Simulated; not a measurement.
# LiTaF6: the cost of one run

Computed with an electronic-structure code (DFT PBE, scalar-relativistic, plane waves, PAW, unless a step's input says otherwise).

1 further run of the same task is left out (it didn't finish).

### 1 The starting structure

It takes space group P-6m2 (No. 187, hexagonal). Conventional cell: a = 5.601 Å, b = 5.601 Å, c = 5.407 Å, α = 90.00°, β = 90.00°, γ = 120.00°. Li (site symmetry -6m2) is surrounded by 6 F at 1.78 Å. Ta (site symmetry -6m2) is surrounded by 6 F at 2.48 Å. F (site symmetry m) is surrounded by 1 F at 1.74 Å and 1 Li at 1.78 Å and 1 Ta at 2.48 Å.

Structure file:

```xyz
8
Lattice="5.6013 0.0000 0.0000 -2.8006 4.8509 0.0000 0.0000 0.0000 5.4066" Properties=species:S:1:pos:R:3 pbc="T T T"
Li    2.8006    1.6170    0.0000
Ta    0.0000    3.2339    2.7033
F     2.8006    0.0590    4.5364
F     1.4514    2.3959    4.5364
F     4.1499    2.3959    4.5364
F     2.8006    0.0590    0.8702
F     1.4514    2.3959    0.8702
F     4.1499    2.3959    0.8702
```

Recipe of the guess: 6-connected net, bridging atoms on its edges, bridges bent (P-6m2, No. 187). Lengths come from tabulated atomic sizes and are only a guess.

### 2 Probe: one point on a coarse mesh

File input.yaml:

```yaml
crystal:
  lattice:
    - [5.60128622, 0.0, 0.0]
    - [-2.80064311, 4.85085616, 0.0]
    - [0.0, 0.0, 5.40664566]
  atoms:
    - { symbol: Li, position: [0.66666667, 0.33333333, 0.0] }
    - { symbol: Ta, position: [0.33333333, 0.66666667, 0.5] }
    - { symbol: F, position: [0.50607952, 0.01215905, 0.83904563] }
    - { symbol: F, position: [0.50607952, 0.49392048, 0.83904563] }
    - { symbol: F, position: [0.98784095, 0.49392048, 0.83904563] }
    - { symbol: F, position: [0.50607952, 0.01215905, 0.16095437] }
    - { symbol: F, position: [0.50607952, 0.49392048, 0.16095437] }
    - { symbol: F, position: [0.98784095, 0.49392048, 0.16095437] }
basis:
  ecutwfc: 420
kpoints:
  mp_grid: { grid: [6, 6, 4] }
hamiltonian:
  xc: pbe
scf:
  occupations: { method: gaussian, width: 0.1 }
  lower_state_search: "off"
output:
  forces: true
  stress: true
  eigenvalues: true
```

Started as:

```
dft run input.yaml --threads 1 --pin off --max-ram 2560MiB --backend cpu --events-out ev --progress --plain --runs-dir out
```

Q: Estimate wall time and peak memory on 1 thread of Arm Neoverse N1, shared host.

About 18 s, with a peak of 0.38 GiB.
